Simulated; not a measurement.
# InH3: a trial structure relaxed, part 3 of 4

Where does this trial cell of InH3 go when cell and atoms are let free?

DFT PBE, scalar-relativistic, plane waves, PAW. The steps go on from the part before.

### Step 4. Coarse relaxation, continued

The end of the coarse run is made exact in the group found at a tolerance of 0.06 Å and reduced to its primitive cell.

The input, input.yaml:

```yaml
crystal:
  lattice:
    - [7.2188882504, 0.0, 0.0]
    - [-3.6094441252, 6.2517406119, 0.0]
    - [0.0, 0.0, 2.8845100577]
  atoms:
    - { symbol: In, position: [0.3333333333, 0.6666666667, 0.75] }
    - { symbol: In, position: [0.6666666667, 0.3333333333, 0.25] }
    - { symbol: H, position: [0.2194928164, 0.4389856327, 0.25] }
    - { symbol: H, position: [0.5610143673, 0.7805071836, 0.25] }
    - { symbol: H, position: [0.2194928164, 0.7805071836, 0.25] }
    - { symbol: H, position: [0.7805071836, 0.5610143673, 0.75] }
    - { symbol: H, position: [0.4389856327, 0.2194928164, 0.75] }
    - { symbol: H, position: [0.7805071836, 0.2194928164, 0.75] }
basis:
  ecutwfc: 420
kpoints:
  mp_grid: { grid: [3, 3, 6] }
hamiltonian:
  xc: pbe
scf:
  occupations: { method: gaussian, width: 0.1 }
  lower_state_search: "off"
output:
  forces: true
  stress: true
  eigenvalues: true
relax:
  adjacent_minimum: "off"
  f_tol: 0.04
  max_steps: 70
  cell: { stress_tol: 0.4 }
```

On the command line:

```sh
dft run input.yaml --threads 1 --pin off --max-ram 2048MiB --backend cpu --events-out ev --progress --plain --runs-dir out
```

The program printed, shortened:

```text
[...]
relax step   7: F+E_penalty+E_count = -11285.55808895 eV  Δ(F+E_penalty+E_count) = -1.751e-2 eV  max|allowed force component| = 7.737e-3 eV/Å  Δτ_max = 0.0000 Å  P = +0.187 GPa  Ω = 147.991 Å³  stress off target by 2.37e-1 GPa  SCF on the basis re-selected at this cell (its energy is not [...]
SCF converged after 6 iterations
Free energy (F): -11285.558089 eV
[...]
E sigma→0 (E₀):  -11285.541437 eV
[...]
    - { symbol: In, position: [0.6666666666666669, 0.3333333333333334, 0.25] }
    - { symbol: H, position: [0.22578039116591905, 0.4515607823318381, 0.25] }
    - { symbol: H, position: [0.5484392176681621, 0.7742196088340811, 0.25] }
    - { symbol: H, position: [0.22578039116591916, 0.7742196088340811, 0.25] }
    - { symbol: H, position: [0.7742196088340809, 0.5484392176681621, 0.75] }
    - { symbol: H, position: [0.451560782331838, 0.22578039116591905, 0.75] }
    - { symbol: H, position: [0.7742196088340808, 0.22578039116591905, 0.75] }
```

Wall time 16 s (1 thread of Arm Neoverse V2, shared host); peak memory 0.37 GiB.

### Step 5. Relaxation on the finer mesh

The end of the coarse run is made exact in the group found at a tolerance of 0.06 Å and reduced to its primitive cell.

The input, input.yaml:

```yaml
crystal:
  lattice:
    - [7.7814333861, 0.0, 0.0]
    - [-3.8907166931, 6.7389189902, 0.0]
    - [0.0, 0.0, 2.8221782355]
  atoms:
    - { symbol: In, position: [0.3333333333, 0.6666666667, 0.75] }
    - { symbol: In, position: [0.6666666667, 0.3333333333, 0.25] }
    - { symbol: H, position: [0.2257803912, 0.4515607823, 0.25] }
    - { symbol: H, position: [0.5484392177, 0.7742196088, 0.25] }
    - { symbol: H, position: [0.2257803912, 0.7742196088, 0.25] }
    - { symbol: H, position: [0.7742196088, 0.5484392177, 0.75] }
    - { symbol: H, position: [0.4515607823, 0.2257803912, 0.75] }
    - { symbol: H, position: [0.7742196088, 0.2257803912, 0.75] }
basis:
  ecutwfc: 420
kpoints:
  mp_grid: { grid: [6, 6, 14] }
hamiltonian:
  xc: pbe
scf:
  occupations: { method: gaussian, width: 0.1 }
output:
  forces: true
  stress: true
  eigenvalues: true
relax:
  adjacent_minimum: "off"
  f_tol: 0.01
  max_steps: 80
  cell: { stress_tol: 0.05 }
```

On the command line:

```sh
dft run input.yaml --threads 1 --pin off --max-ram 2048MiB --backend cpu --events-out ev --progress --plain --runs-dir out
```

The program printed:

```text
Warning: RAYON_NUM_THREADS=1 ignored (pool sized by the plan → 1); use --threads N
[... 9 set-up lines as earlier in the session ...]
Crystal: 8 atoms, lattice volume = 147.991 Å³
Basis set: ecut = 420 eV, 2871 PW (Γ), exchange–correlation on 108×108×40 points (8 copies of the dense FFT grid, shifted against one another)
Bands: 24, of which v1, the nominal top of the filled ones, is band 16 counted from 1 (15 counted from 0)
[... 1 set-up line as earlier in the session ...]
Space group: P63/mmc (ITA 194), of the structure as read, at distance tolerance 5.3e-5 Å
k-points: 56 of 504
[... 8 set-up lines as earlier in the session ...]
SCF iter   1: F=—  HF=-11285.372291 eV  |F-HF|=—  |Δ(HF+E_count)|=         —  Δρ=3.22e-3  dr2=1.91e-2  ethr=1.77e-3  ⟨swp⟩=6.4  Hψ=6955  notcnv=0  defer=20
preconditioner: auto → LDOS  [metal: Δε(μ)=0.003 eV  Ē_g=15.309 eV  σ=0.100 eV  W_gap=0.02  n_scr=18 (ndim 8)  ℏωp=17.3 eV  f_vac=0.233  D(μ)=4.17/eV (n_scr^D=20)  β→1.0]
SCF iter   2: F=—  HF=-11285.376412 eV  |F-HF|=—  |Δ(HF+E_count)|=   4.12e-3  Δρ=1.07e-3  dr2=1.51e-3  ethr=5.97e-5  ⟨swp⟩=2.0  Hψ=2458  notcnv=0  defer=104
SCF iter   3: F=—  HF=-11285.376761 eV  |F-HF|=—  |Δ(HF+E_count)|=   3.49e-4  Δρ=4.36e-4  dr2=2.52e-4  ethr=4.72e-6  ⟨swp⟩=2.4  Hψ=1535  notcnv=0  defer=104
SCF iter   4: F=—  HF=-11285.376727 eV  |F-HF|=—  |Δ(HF+E_count)|=   3.33e-5  Δρ=1.04e-4  dr2=8.98e-6  ethr=7.88e-7  ⟨swp⟩=2.4  Hψ=2141  notcnv=0  defer=104
SCF iter   5: F=—  HF=-11285.376728 eV  |F-HF|=—  |Δ(HF+E_count)|=   8.35e-7  Δρ=4.40e-5  dr2=2.27e-6  ethr=2.81e-8  ⟨swp⟩=2.0  Hψ=2039  notcnv=0  defer=104
SCF iter   6: F=—  HF=-11285.376728 eV  |F-HF|=—  |Δ(HF+E_count)|=   1.55e-7  Δρ=1.19e-5  dr2=1.62e-7  ethr=7.08e-9  ⟨swp⟩=2.2  Hψ=1900  notcnv=0  defer=104
SCF iter   7: F=-11285.376728 eV  HF=-11285.376728 eV  |F-HF|=1.92e-9  |Δ(HF+E_count)|=   1.50e-8  Δρ=1.93e-6  dr2=4.61e-9  ethr=3.13e-10  ⟨swp⟩=9.7  Hψ=6402  notcnv=0
SCF 1 converged in 7 iterations: F = -11285.376728 eV  dr2 = 4.61e-9
relax step   1: F+E_penalty+E_count = -11285.37672815 eV  Δ(F+E_penalty+E_count) = +0.000e0 eV  max|allowed force component| = 3.147e-3 eV/Å  Δτ_max = 0.0000 Å  P = +0.293 GPa  Ω = 147.991 Å³  (7 SCF iters, dr2 threshold 1.00e-7 eV, accepted)
Crystal: 8 atoms, lattice volume = 149.559 Å³
Basis set: ecut = 420 eV, 2919 PW (Γ), exchange–correlation on 108×108×40 points (8 copies of the dense FFT grid, shifted against one another)
[... 2 set-up lines as earlier in the session ...]
iter 1 solved again at ethr=2.37e-5 eV; its pass at ethr=3.10e-3 eV (dr2=7.59e-3 eV) is discarded
SCF iter   1: F=—  HF=-11285.380912 eV  |F-HF|=—  |Δ(HF+E_count)|=         —  Δρ=2.29e-3  dr2=7.61e-3  ethr=2.37e-5  ⟨swp⟩=1.6  Hψ=7861  notcnv=0
preconditioner: auto → LDOS  [metal: Δε(μ)=0.018 eV  Ē_g=15.237 eV  σ=0.100 eV  W_gap=0.10  n_scr=18 (ndim 8)  ℏωp=17.2 eV  f_vac=0.239  D(μ)=3.78/eV (n_scr^D=18)  β→1.0]
SCF iter   2: F=—  HF=-11285.378751 eV  |F-HF|=—  |Δ(HF+E_count)|=   2.16e-3  Δρ=9.24e-4  dr2=1.03e-3  ethr=2.37e-5  ⟨swp⟩=1.6  Hψ=1490  notcnv=0
SCF iter   3: F=—  HF=-11285.378724 eV  |F-HF|=—  |Δ(HF+E_count)|=   2.78e-5  Δρ=3.56e-4  dr2=1.23e-4  ethr=3.21e-6  ⟨swp⟩=2.8  Hψ=2204  notcnv=0
SCF iter   4: F=—  HF=-11285.378714 eV  |F-HF|=—  |Δ(HF+E_count)|=   9.55e-6  Δρ=1.27e-4  dr2=1.67e-5  ethr=3.83e-7  ⟨swp⟩=2.1  Hψ=2160  notcnv=0
SCF iter   5: F=-11285.378711 eV  HF=-11285.378711 eV  |F-HF|=1.32e-7  |Δ(HF+E_count)|=   3.04e-6  Δρ=8.19e-6  dr2=5.86e-8  ethr=2.50e-9  ⟨swp⟩=5.6  Hψ=7032  notcnv=0
SCF 2 converged in 5 iterations: F = -11285.378711 eV  dr2 = 5.86e-8
relax step   2: F+E_penalty+E_count = -11285.37871117 eV  Δ(F+E_penalty+E_count) = -1.983e-3 eV  max|allowed force component| = 4.873e-2 eV/Å  Δτ_max = 0.0172 Å  P = -0.166 GPa  Ω = 149.559 Å³  energy of the carried Pulay correction = -1.236e-3 eV  (5 SCF iters, dr2 threshold 8.00e-7 eV, accepted)
Crystal: 8 atoms, lattice volume = 148.293 Å³
Basis set: ecut = 420 eV, 2895 PW (Γ), exchange–correlation on 108×108×40 points (8 copies of the dense FFT grid, shifted against one another)
iter 1 solved again at ethr=1.49e-5 eV; its pass at ethr=3.10e-3 eV (dr2=4.78e-3 eV) is discarded
SCF iter   1: F=—  HF=-11285.383533 eV  |F-HF|=—  |Δ(HF+E_count)|=         —  Δρ=1.73e-3  dr2=4.75e-3  ethr=1.49e-5  ⟨swp⟩=2.0  Hψ=7541  notcnv=0
preconditioner: auto → LDOS  [metal: Δε(μ)=0.006 eV  Ē_g=15.180 eV  σ=0.100 eV  W_gap=0.04  n_scr=18 (ndim 8)  ℏωp=17.2 eV  f_vac=0.229  D(μ)=4.26/eV (n_scr^D=20)  β→1.0]
SCF iter   2: F=—  HF=-11285.382592 eV  |F-HF|=—  |Δ(HF+E_count)|=   9.42e-4  Δρ=6.90e-4  dr2=6.53e-4  ethr=1.49e-5  ⟨swp⟩=2.2  Hψ=1923  notcnv=0
SCF iter   3: F=—  HF=-11285.382485 eV  |F-HF|=—  |Δ(HF+E_count)|=   1.07e-4  Δρ=3.51e-4  dr2=1.11e-4  ethr=2.04e-6  ⟨swp⟩=2.0  Hψ=2327  notcnv=0
SCF iter   4: F=—  HF=-11285.382471 eV  |F-HF|=—  |Δ(HF+E_count)|=   1.41e-5  Δρ=1.05e-4  dr2=1.34e-5  ethr=3.46e-7  ⟨swp⟩=2.1  Hψ=1994  notcnv=0
SCF iter   5: F=-11285.382473 eV  HF=-11285.382473 eV  |F-HF|=3.48e-8  |Δ(HF+E_count)|=   2.21e-6  Δρ=1.42e-5  dr2=2.09e-7  ethr=2.50e-9  ⟨swp⟩=5.1  Hψ=6858  notcnv=0
SCF 3 converged in 5 iterations: F = -11285.382473 eV  dr2 = 2.09e-7
relax step   3: F+E_penalty+E_count = -11285.38247300 eV  Δ(F+E_penalty+E_count) = -3.762e-3 eV  max|allowed force component| = 6.391e-2 eV/Å  Δτ_max = 0.0269 Å  P = -0.432 GPa  Ω = 148.293 Å³  energy of the carried Pulay correction = -3.531e-4 eV  (5 SCF iters, dr2 threshold 8.00e-7 eV, accepted)
[... from here on, the SCF cycles and remarks between the steps are left out ...]
relax step   4: F+E_penalty+E_count = -11285.38593218 eV  Δ(F+E_penalty+E_count) = -3.459e-3 eV  max|allowed force component| = 5.275e-3 eV/Å  Δτ_max = 0.0068 Å  P = -0.120 GPa  Ω = 147.426 Å³  energy of the carried Pulay correction = +2.110e-4 eV  (5 SCF iters, dr2 threshold 5.44e-7 eV, accepted)
relax step   5: F+E_penalty+E_count = -11285.38820365 eV  Δ(F+E_penalty+E_count) = -2.271e-3 eV  max|allowed force component| = 4.770e-3 eV/Å  Δτ_max = 0.0088 Å  P = -0.110 GPa  Ω = 145.675 Å³  energy of the carried Pulay correction = +1.339e-3 eV  (5 SCF iters, dr2 threshold 4.54e-8 eV, accepted)
relax step   6: F+E_penalty+E_count = -11285.40257900 eV  Δ(F+E_penalty+E_count) = -1.438e-2 eV  max|allowed force component| = 2.284e-2 eV/Å  Δτ_max = 0.0741 Å  P = +0.126 GPa  Ω = 131.233 Å³  energy of the carried Pulay correction = +1.119e-2 eV  (7 SCF iters, dr2 threshold 3.93e-8 eV, accepted)
relax step   7: F+E_penalty+E_count = -11285.40235904 eV  Δ(F+E_penalty+E_count) = +2.200e-4 eV  max|allowed force component| = 5.221e-4 eV/Å  Δτ_max = 0.0005 Å  P = +0.008 GPa  Ω = 132.053 Å³  energy of the carried Pulay correction = +1.061e-2 eV  (5 SCF iters, dr2 threshold 5.15e-8 eV, accepted)
relax step   8: F+E_penalty+E_count = -11285.40184862 eV  Δ(F+E_penalty+E_count) = +5.104e-4 eV  max|allowed force component| = 6.403e-4 eV/Å  Δτ_max = 0.0043 Å  P = +0.001 GPa  Ω = 132.790 Å³  energy of the carried Pulay correction = +1.008e-2 eV  (7 SCF iters, accepted)
relax step   9: F+E_penalty+E_count = -11285.39467342 eV  Δ(F+E_penalty+E_count) = +7.175e-3 eV  max|allowed force component| = 7.246e-4 eV/Å  Δτ_max = 0.0000 Å  P = -0.042 GPa  Ω = 132.790 Å³  stress off target by 5.64e-2 GPa  SCF on the basis re-selected at this cell (its energy is not comparable with the rows above)  (6 SCF iters)
relax step  10: F+E_penalty+E_count = -11285.39823842 eV  Δ(F+E_penalty+E_count) = -3.565e-3 eV  max|allowed force component| = 1.117e-3 eV/Å  Δτ_max = 0.0249 Å  P = +0.016 GPa  Ω = 128.571 Å³  energy of the carried Pulay correction = +2.817e-3 eV  (7 SCF iters, dr2 threshold 7.95e-9 eV, accepted)
iter 1 solved again at ethr=2.55e-7 eV; its pass at ethr=3.10e-3 eV (dr2=8.16e-5 eV) is discarded
SCF iter   1: F=—  HF=-11285.395552 eV  |F-HF|=—  |Δ(HF+E_count)|=         —  Δρ=8.14e-5  dr2=1.13e-6  ethr=2.55e-7  ⟨swp⟩=3.2  Hψ=10570  notcnv=0
preconditioner: auto → LDOS  [metal: Δε(μ)=0.003 eV  Ē_g=15.446 eV  σ=0.100 eV  W_gap=0.02  n_scr=18 (ndim 8)  ℏωp=18.5 eV  f_vac=0.184  D(μ)=3.28/eV (n_scr^D=18)  β→1.0]
SCF iter   2: F=—  HF=-11285.395555 eV  |F-HF|=—  |Δ(HF+E_count)|=   3.95e-6  Δρ=1.42e-5  dr2=1.54e-7  ethr=3.53e-9  ⟨swp⟩=2.0  Hψ=2252  notcnv=0
SCF iter   3: F=—  HF=-11285.395555 eV  |F-HF|=—  |Δ(HF+E_count)|=   4.94e-8  Δρ=5.62e-6  dr2=2.67e-8  ethr=4.82e-10  ⟨swp⟩=2.0  Hψ=2062  notcnv=0
SCF iter   4: F=—  HF=-11285.395555 eV  |F-HF|=—  |Δ(HF+E_count)|=   7.11e-9  Δρ=1.94e-6  dr2=3.23e-9  ethr=8.33e-11  ⟨swp⟩=2.0  Hψ=2007  notcnv=0
SCF iter   5: F=—  HF=-11285.395555 eV  |F-HF|=—  |Δ(HF+E_count)|=  7.39e-10  Δρ=3.43e-7  dr2=1.10e-10  ethr=1.01e-11  ⟨swp⟩=2.1  Hψ=1951  notcnv=0
SCF iter   6: F=-11285.395555 eV  HF=-11285.395555 eV  |F-HF|=9.09e-12  |Δ(HF+E_count)|=  2.91e-11  Δρ=3.09e-8  dr2=8.23e-13  ethr=1.00e-12  ⟨swp⟩=4.6  Hψ=4534  notcnv=0
SCF 11 converged in 6 iterations: F = -11285.395555 eV  dr2 = 8.23e-13
relax step  11: F+E_penalty+E_count = -11285.39555543 eV  Δ(F+E_penalty+E_count) = +2.683e-3 eV  max|allowed force component| = 1.167e-3 eV/Å  Δτ_max = 0.0000 Å  P = +0.010 GPa  Ω = 128.571 Å³  stress off target by 2.46e-2 GPa  SCF on the basis re-selected at this cell (its energy is not comparable with the rows above)  (6 SCF iters)
basis re-selected at this cell: Δ(F+E_penalty+E_count) = +2.683e-3 eV, ΔP = -0.006 GPa vs the last step (what re-selecting the basis moved, of the pressure what is left beyond the Pulay correction that the steps carried, after the strain that the cell walked since its last selection, with what the two solves' SCF thresholds leave and, on support functions, any second-order correction that the steps lacked; it is no measure of the basis error at this ecutwfc). This SCF's stress stands 2.46e-2 GPa from its target on what of the cell is left free (relax.cell.stress_tol is 5.00e-2 GPa) and its largest allowed force component is 1.17e-3 eV/Å (relax.f_tol is 1.00e-2 eV/Å): within both
SCF converged after 6 iterations
Free energy (F): -11285.395555 eV
Harris-Foulkes:  -11285.395555 eV  (|F-HF|=9.09e-12)
Internal energy: -11285.379156 eV  (E = F + TS)
E sigma→0 (E₀):  -11285.387356 eV
Entropy (-TS):   -0.016399 eV (-2.050 meV/atom)
Fermi energy:    1.369001 eV
--- Per-component energies (eV) ---
  E_band       = -275.419758
  E_kinetic    = 561.737948
  E_local      = -3881.904315  (includes V_loc(G=0)·N_el)
  E_nonlocal   = 744.212809
  E_hartree    = 1588.754485
  E_xc         = -479.363287
  E_vxc        = -261.727823  (∫ρ·V_xc dr)
  E_paw        = -8315.966895  (= ΣΔE_a)
  E_vpaw       = -615.240926  (= ΣTr[D̂ρ^β])
  E_aug_tail   = -0.006380  (compensation charges beyond the density's cutoff)
  E_ewald      = -1502.843522
  E_smearing   = -0.016399  (= −TS)
  E_closure    = 0.000000  (closes the sum)
  Σ components = -11285.395555   (vs F -11285.395555, Δ=0.00e0)
--- Forces (eV/Å), atoms counted from 1 ---
  atom   1  In     0.00000000     0.00000000     0.00000000
  atom   2  In    -0.00000000     0.00000000     0.00000000
  atom   3  H      0.00000000    -0.00116658     0.00000000
  atom   4  H      0.00101029     0.00058329     0.00000000
  atom   5  H     -0.00101029     0.00058329     0.00000000
  atom   6  H     -0.00000000     0.00116658     0.00000000
  atom   7  H     -0.00101029    -0.00058329     0.00000000
  atom   8  H      0.00101029    -0.00058329     0.00000000
  max |Σ_I F_I| component: 3.90e-18 eV/Å
--- Stress (GPa, compression-positive) ---
        0.002421       0.000000       0.000000
        0.000000       0.002421       0.000000
        0.000000       0.000000       0.024572
  P = ⅓ Tr σ = 0.0098 GPa (0.098 kbar)
--- Band table (eV; the first three rows and the last of 56) ---
  k-point 0: bands = ["-13.1828", "-13.1782", "-12.4988", "-12.4988", "-12.4953", "-12.4953", "-12.2974", "-12.2974", "-12.2936", "-12.2936", "-6.9856", "-5.9656", "-1.9895", "-1.9895", "-1.7399", "-1.7399", "4.6607", "6.6639", "6.6639", "8.1778", "8.1778", "8.3100", "10.8015", "11.0433"]
  k-point 1: bands = ["-13.1289", "-13.1241", "-12.4951", "-12.4951", "-12.4930", "-12.4930", "-12.3260", "-12.3260", "-12.3240", "-12.3240", "-6.9029", "-5.8870", "-1.8750", "-1.8750", "-1.6352", "-1.6352", "4.7343", "6.6860", "6.6860", "8.0240", "8.2826", "8.2826", "10.3290", "10.9905"]
  k-point 2: bands = ["-12.9769", "-12.9718", "-12.4926", "-12.4926", "-12.4874", "-12.4874", "-12.4051", "-12.4051", "-12.3983", "-12.3983", "-6.6523", "-5.6489", "-1.5406", "-1.5406", "-1.3296", "-1.3296", "4.9464", "6.7325", "6.7325", "7.0079", "8.5894", "8.5894", "8.7952", "10.8650"]
  k-point 55: bands = ["-12.8691", "-12.8691", "-12.8691", "-12.8691", "-12.4072", "-12.4072", "-12.4071", "-12.4071", "-12.0667", "-12.0667", "-3.2983", "-3.2983", "0.3163", "0.3163", "1.2747", "1.2747", "1.5775", "1.5775", "5.7968", "5.7968", "5.9862", "5.9862", "9.3901", "9.3901"]
--- Relaxed structure (9 steps of the walk, 9 accepted, 2 SCFs on fresh bases) ---
  F+E_penalty+E_count = -11285.39555543 eV   max|allowed force component| = 1.167e-3 eV/Å   (the final SCF, on the basis selected at the relaxed cell)
  cell:  # Å, volume = 128.5706 Å³
    - [7.222497387392864, 2.6793968859806508e-11, 0.0]
    - [-3.611248693719636, 6.254866216235562, 0.0]
    - [0.0, 0.0, 2.8460096966409862]
  atoms:
    - { symbol: In, position: [0.33333333333333326, 0.6666666666666666, 0.75] }
    - { symbol: In, position: [0.6666666666666667, 0.3333333333333333, 0.25] }
    - { symbol: H, position: [0.21791791330867083, 0.43583582661734166, 0.25] }
    - { symbol: H, position: [0.5641641733826583, 0.7820820866913291, 0.25] }
    - { symbol: H, position: [0.21791791330867083, 0.7820820866913291, 0.25] }
    - { symbol: H, position: [0.782082086691329, 0.5641641733826582, 0.75] }
    - { symbol: H, position: [0.4358358266173417, 0.21791791330867089, 0.75] }
    - { symbol: H, position: [0.7820820866913291, 0.2179179133086708, 0.75] }
```

It took 1.7 min on 1 thread of Arm Neoverse V2, shared host; peak memory 0.47 GiB.

Step by step:

| step | energy from step 1 (eV/cell) | largest force component (eV/Å) | pressure (GPa) | volume (Å³) |
| --- | --- | --- | --- | --- |
| 1 | 0.0000 | 0.0031 | 0.29 | 147.99 |
| 2 | -0.0020 | 0.0487 | -0.17 | 149.56 |
| 3 | -0.0057 | 0.0639 | -0.43 | 148.29 |
| 4 | -0.0092 | 0.0053 | -0.12 | 147.43 |
| 5 | -0.0115 | 0.0048 | -0.11 | 145.67 |
| 6 | -0.0259 | 0.0228 | 0.13 | 131.23 |
| 7 | -0.0256 | 0.0005 | 0.01 | 132.05 |
| 8 | -0.0251 | 0.0006 | 0.00 | 132.79 |
| 9 | -0.0179 | 0.0007 | -0.04 | 132.79 |
| 10 | -0.0215 | 0.0011 | 0.02 | 128.57 |
| 11 | -0.0188 | 0.0012 | 0.01 | 128.57 |

Step 1 is the start. Steps 9, 11 each repeat the geometry before them on a plane-wave basis chosen anew, so the energy can jump there without any move.

|  | before | after | change |
| --- | --- | --- | --- |
| a (Å) | 7.781 | 7.222 | -7.2 % |
| b (Å) | 7.781 | 7.222 | -7.2 % |
| c (Å) | 2.822 | 2.846 | +0.8 % |
| volume (Å³/atom) | 18.50 | 16.07 | -13.1 % |
| shortest distance (Å) | 2.023 | 2.027 | +0.2 % |
| space group (0.01 Å) | P6_3/mmc | P6_3/mmc | same |

Forces and stress were held to the start's 24 operations: a distortion of lower symmetry was not tested.

(Continued in part 4 of 4.)
